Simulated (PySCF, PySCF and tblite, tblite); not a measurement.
# C₇H₁₄: conformers and averaged spectra, part 3 of 3

PySCF and tblite. Atoms count from 0. The steps go on from the part before.

## 12. Shieldings, conformer 1: PBE0/pcSseg-1 in acetone

The job: settings as JSON, then the geometry in Å.

```
{"job": {"xc": "PBE0", "basis": "pcSseg-1", "solvent": "acetone", "grid": 3, "kind": "nmr", "pop": false}, "charge": 0, "multiplicity": 1}
C      2.403619     0.383509     0.110517
C      0.977850     0.050506    -0.301602
C      0.059311     1.270044    -0.208855
C     -1.376833     0.944734    -0.604219
C     -1.932734    -0.213019     0.217757
C     -1.030720    -1.438951     0.124519
C      0.404409    -1.106700     0.517715
H      3.066810    -0.490168     0.009939
H      2.440887     0.709934     1.163512
H      2.821425     1.196449    -0.504141
H      0.992132    -0.271356    -1.361462
H      0.075975     1.644903     0.832154
H      0.455823     2.086369    -0.836089
H     -1.404646     0.674050    -1.675452
H     -2.015033     1.836834    -0.494664
H     -2.010772     0.099032     1.275319
H     -2.955996    -0.461420    -0.108339
H     -1.042726    -1.818789    -0.913370
H     -1.421310    -2.253794     0.755896
H      0.435277    -0.829053     1.588452
H      1.048332    -1.996173     0.411940
```

The log of the run:

```text
coarse grid: 16288 points
cycle   1  E = -274.7204471255  dE =  5.893e-01  |g| = 4.274e-01  |ddm| = 3.849e+00
cycle   2  E = -274.7061110649  dE =  1.434e-02  |g| = 5.022e-01  |ddm| = 8.498e-01
cycle   3  E = -274.7728204467  dE = -6.671e-02  |g| = 3.850e-02  |ddm| = 4.719e-01
cycle   4  E = -274.7730730981  dE = -2.527e-04  |g| = 1.757e-02  |ddm| = 4.596e-02
cycle   5  E = -274.7731409240  dE = -6.783e-05  |g| = 4.514e-03  |ddm| = 1.603e-02
cycle   6  E = -274.7731457549  dE = -4.831e-06  |g| = 3.022e-04  |ddm| = 3.605e-03
final grid: 236144 points
cycle   7  E = -274.8177674442  dE = -5.076e-05  |g| = 8.586e-03  |ddm| = 3.517e-02
cycle   8  E = -274.8177588858  dE =  8.558e-06  |g| = 1.044e-02  |ddm| = 1.712e-02
cycle   9  E = -274.8177872405  dE = -2.835e-05  |g| = 5.523e-04  |ddm| = 9.216e-03
cycle  10  E = -274.8177872999  dE = -5.942e-08  |g| = 1.991e-04  |ddm| = 6.369e-04
cycle  11  E = -274.8177873090  dE = -9.085e-09  |g| = 4.061e-05  |ddm| = 1.643e-04
cycle  12  E = -274.8177873094  dE = -3.868e-10  |g| = 5.002e-06  |ddm| = 4.087e-05
converged SCF energy = -274.8177873094

GIAO shielding tensors (ppm)
atom      isotropic    diamagn.    paramagn.     s11        s22        s33       span
  0 C      160.319     245.461     -85.142    142.579    150.554    187.824     45.245
  1 C      150.343     246.153     -95.810    144.606    146.702    159.722     15.116
  2 C      147.663     247.581     -99.919    137.806    144.921    160.261     22.454
  3 C      155.979     246.195     -90.216    152.569    156.476    158.893      6.324
  4 C      156.428     246.609     -90.181    151.914    157.213    160.156      8.242
  5 C      155.974     246.192     -90.217    152.567    156.470    158.886      6.318
  6 C      147.672     247.581     -99.909    137.787    144.961    160.268     22.481
  7 H       30.224      28.702       1.522     25.873     27.715     37.084     11.212
  8 H       30.633      29.410       1.223     27.018     28.699     36.182      9.164
  9 H       30.226      28.703       1.523     25.874     27.719     37.084     11.210
 10 H       30.219      32.522      -2.303     26.466     29.420     34.773      8.307
 11 H       30.531      31.728      -1.197     26.844     29.756     34.992      8.148
 12 H       29.754      31.166      -1.412     24.788     28.939     35.534     10.746
 13 H       30.058      30.449      -0.391     26.252     28.076     35.846      9.594
 14 H       29.652      29.195       0.458     24.625     27.548     36.783     12.158
 15 H       30.202      30.131       0.071     26.682     27.906     36.019      9.337
 16 H       29.728      28.750       0.977     24.959     27.410     36.815     11.857
 17 H       30.058      30.449      -0.391     26.251     28.077     35.847      9.595
 18 H       29.652      29.196       0.456     24.624     27.549     36.783     12.158
 19 H       30.530      31.728      -1.198     26.845     29.754     34.993      8.148
 20 H       29.753      31.167      -1.413     24.788     28.938     35.534     10.746
```

Wall time 50 s (1 thread of Intel Xeon Platinum 8259CL at 2.50GHz, shared host); peak memory 1.2 GiB.

Key values: HOMO -8.17 eV, LUMO 1.62 eV; dipole 0.11 D.

## 13. Shieldings, conformer 2: PBE0/pcSseg-1 in acetone

The job: settings as JSON, then the geometry in Å.

```
{"job": {"xc": "PBE0", "basis": "pcSseg-1", "solvent": "acetone", "grid": 3, "kind": "nmr", "pop": false}, "charge": 0, "multiplicity": 1}
C      1.873277     0.252333    -0.813509
C      1.034994     0.455502     0.445475
C      0.517151    -0.868579     1.022646
C     -0.590748    -1.491190     0.176907
C     -1.740610    -0.511893    -0.037141
C     -1.248145     0.802415    -0.634571
C     -0.138895     1.416384     0.215584
H      1.296120    -0.201244    -1.634128
H      2.731496    -0.408540    -0.613639
H      2.268247     1.211709    -1.183341
H      1.695730     0.912467     1.202999
H      1.353005    -1.577946     1.144757
H      0.121446    -0.679335     2.036812
H     -0.956744    -2.413640     0.656761
H     -0.186377    -1.799558    -0.803443
H     -2.516784    -0.961233    -0.678056
H     -2.223024    -0.305876     0.936042
H     -2.083185     1.514952    -0.735204
H     -0.878825     0.621510    -1.659491
H      0.224789     2.351438    -0.242904
H     -0.561839     1.697269     1.196974
```

The log of the run:

```text
coarse grid: 16288 points
cycle   1  E = -274.7163056302  dE =  5.821e-01  |g| = 4.322e-01  |ddm| = 3.836e+00
cycle   2  E = -274.6971324270  dE =  1.917e-02  |g| = 5.260e-01  |ddm| = 8.637e-01
cycle   3  E = -274.7694058666  dE = -7.227e-02  |g| = 4.143e-02  |ddm| = 4.935e-01
cycle   4  E = -274.7697223481  dE = -3.165e-04  |g| = 1.455e-02  |ddm| = 4.847e-02
cycle   5  E = -274.7697646679  dE = -4.232e-05  |g| = 5.467e-03  |ddm| = 1.448e-02
cycle   6  E = -274.7697717375  dE = -7.070e-06  |g| = 3.077e-04  |ddm| = 4.270e-03
final grid: 236144 points
cycle   7  E = -274.8147212620  dE = -5.965e-05  |g| = 9.557e-03  |ddm| = 3.645e-02
cycle   8  E = -274.8147079244  dE =  1.334e-05  |g| = 1.210e-02  |ddm| = 1.911e-02
cycle   9  E = -274.8147454928  dE = -3.757e-05  |g| = 5.791e-04  |ddm| = 1.067e-02
cycle  10  E = -274.8147455591  dE = -6.630e-08  |g| = 1.756e-04  |ddm| = 6.878e-04
cycle  11  E = -274.8147455655  dE = -6.456e-09  |g| = 6.084e-05  |ddm| = 1.655e-04
cycle  12  E = -274.8147455664  dE = -8.910e-10  |g| = 4.220e-06  |ddm| = 5.762e-05
converged SCF energy = -274.8147455664

GIAO shielding tensors (ppm)
atom      isotropic    diamagn.    paramagn.     s11        s22        s33       span
  0 C      166.469     247.369     -80.901    142.300    170.335    186.771     44.471
  1 C      155.158     244.987     -89.828    153.318    153.701    158.455      5.138
  2 C      150.806     246.574     -95.768    143.281    149.682    159.455     16.174
  3 C      162.196     246.385     -84.190    154.080    160.871    171.636     17.556
  4 C      155.512     246.299     -90.786    151.427    157.012    158.098      6.672
  5 C      162.214     246.393     -84.179    154.076    160.913    171.652     17.576
  6 C      150.809     246.584     -95.775    143.295    149.685    159.447     16.152
  7 H       29.695      30.441      -0.747     25.508     29.958     33.619      8.111
  8 H       30.474      29.397       1.077     26.039     27.913     37.468     11.429
  9 H       30.474      29.395       1.079     26.041     27.907     37.474     11.432
 10 H       29.620      31.367      -1.747     25.603     27.076     36.182     10.579
 11 H       29.903      30.650      -0.747     25.600     28.024     36.085     10.485
 12 H       29.813      30.962      -1.149     25.988     27.825     35.626      9.638
 13 H       29.991      29.229       0.762     24.911     27.672     37.389     12.478
 14 H       29.778      30.542      -0.764     26.212     28.536     34.586      8.374
 15 H       29.699      28.951       0.748     24.995     27.403     36.698     11.703
 16 H       30.113      29.993       0.120     26.266     28.075     35.998      9.732
 17 H       29.992      29.230       0.763     24.908     27.676     37.393     12.484
 18 H       29.777      30.547      -0.771     26.205     28.551     34.574      8.369
 19 H       29.903      30.651      -0.748     25.602     28.019     36.087     10.484
 20 H       29.815      30.963      -1.148     25.998     27.819     35.626      9.628
```

Wall time 50 s (1 thread of Intel Xeon Platinum 8259CL at 2.50GHz, shared host); peak memory 1.3 GiB.

Key values: HOMO -8.15 eV, LUMO 1.44 eV; dipole 0.03 D.

## 14. The ensemble: properties at PBE0/pcSseg-1 in acetone

The job: settings as JSON, then the geometry in Å.

```
{"job": {"study": "conf", "smiles": "CC1CCCCC1", "search": {"seed": 1232, "n_embed": 90, "ff_keep": 14, "window": 3.0, "nmax": 8, "temps": [220, 260, 298.15, 340, 380], "t_ref": 298.15, "order": 0.002, "geom": true}, "level": {"nmr": {"xc": "PBE0", "basis": "pcSseg-1", "solvent": "acetone", "grid": 3}, "change": "PBE0/pcSseg-1; solvent acetone; grid level 3", "top": 4}, "kind": "conf"}, "charge": 0, "multiplicity": 1}
C      2.403619     0.383509     0.110517
C      0.977850     0.050506    -0.301602
C      0.059311     1.270044    -0.208855
C     -1.376833     0.944734    -0.604219
C     -1.932734    -0.213019     0.217757
C     -1.030720    -1.438951     0.124519
C      0.404409    -1.106700     0.517715
H      3.066810    -0.490168     0.009939
H      2.440887     0.709934     1.163512
H      2.821425     1.196449    -0.504141
H      0.992132    -0.271356    -1.361462
H      0.075975     1.644903     0.832154
H      0.455823     2.086369    -0.836089
H     -1.404646     0.674050    -1.675452
H     -2.015033     1.836834    -0.494664
H     -2.010772     0.099032     1.275319
H     -2.955996    -0.461420    -0.108339
H     -1.042726    -1.818789    -0.913370
H     -1.421310    -2.253794     0.755896
H      0.435277    -0.829053     1.588452
H      1.048332    -1.996173     0.411940
```

The log of the run:

```text
conformer  sym    E(xTB)   E(DFT)   G(298.15 K)  weight  dipole/D
    1     Cs      0.000    0.000    0.000   0.9520    0.105
    2     Cs      1.322    1.573    1.770   0.0480    0.031

mean shielding (ppm) by class
class atoms           220 K      260 K   298.15 K      340 K      380 K
  0 C  0             160.43    160.517    160.614    160.729    160.841
  1 C  1             150.43    150.498    150.575    150.665    150.752
  2 C  2,6          147.724    147.768    147.818    147.877    147.934
  3 C  3,5          156.089    156.177    156.276    156.392    156.505
  4 C  4            156.411    156.398    156.384    156.367     156.35
  5 H  7,8,9         30.358     30.356     30.354     30.351     30.348
  6 H  10            30.209       30.2     30.191     30.179     30.169
  7 H  11,19         30.519      30.51       30.5     30.489     30.477
  8 H  12,20         29.755     29.756     29.757     29.758     29.759
  9 H  13,17         30.057     30.056     30.055     30.054     30.052
 10 H  14,18         29.654     29.656     29.658      29.66     29.663
 11 H  15            30.193     30.186     30.178     30.169     30.159
 12 H  16            29.735      29.74     29.746     29.754     29.761
```

Run time: 1.7 min. Hardware: 1 thread of Intel Xeon Platinum 8259CL at 2.50GHz, shared host. This counts the runs that the step sums up.

Against the first level, at 298 K (shifts, ppm; largest changes first):

```tsv
atoms	WP04/pcSseg-1 in chloroform	PBE0/pcSseg-1 in acetone	change
C1	36.9	34.9	-2.1
C3, C5	30.5	29.2	-1.3
C4	30.2	29.0	-1.2
C0	25.2	24.8	-0.3
H14, H18	1.45	1.58	+0.13
H12, H20	1.36	1.48	+0.12
H16	1.38	1.50	+0.11
H13, H17	1.13	1.19	+0.06
H11, H19	0.79	0.74	-0.05
H15	1.03	1.06	+0.03
```

Weights: from PBE0/def2-TZVP in chloroform energies 1: 97 %, 2: 3 %; from PBE0/pcSseg-1 in acetone energies 1: 95 %, 2: 5 % (with a dispersion term where the level has one and the same thermal terms, so they don't follow from the SCF energies alone). Times: 6.4 min and 1.7 min.

## 15. What came out

The summary covers parts 1 to 3.

```
                                         quantity                                                value
                                       conformers  2; the first in weight is no. 1 (Cs), 97 % at 298 K
                          root-mean-square dipole                                               0.14 D
averaged 13C shifts (WP04/pcSseg-1 in chloroform)                     37.6, 36.9, 30.5, 30.2, 25.2 ppm
 averaged 1H shifts (WP04/pcSseg-1 in chloroform)   1.45, 1.38, 1.36, 1.13, 1.05, 1.03, 0.87, 0.79 ppm
```

At 298 K conformer 1 holds 97 % of the ensemble (99 % at 220 K, 94 % at 380 K). Going from WP04/pcSseg-1 in chloroform to PBE0/pcSseg-1 in acetone moves C1 most, by 2.1 ppm; the energies behind both averages, dispersion terms included where typed, rank the same conformer first.
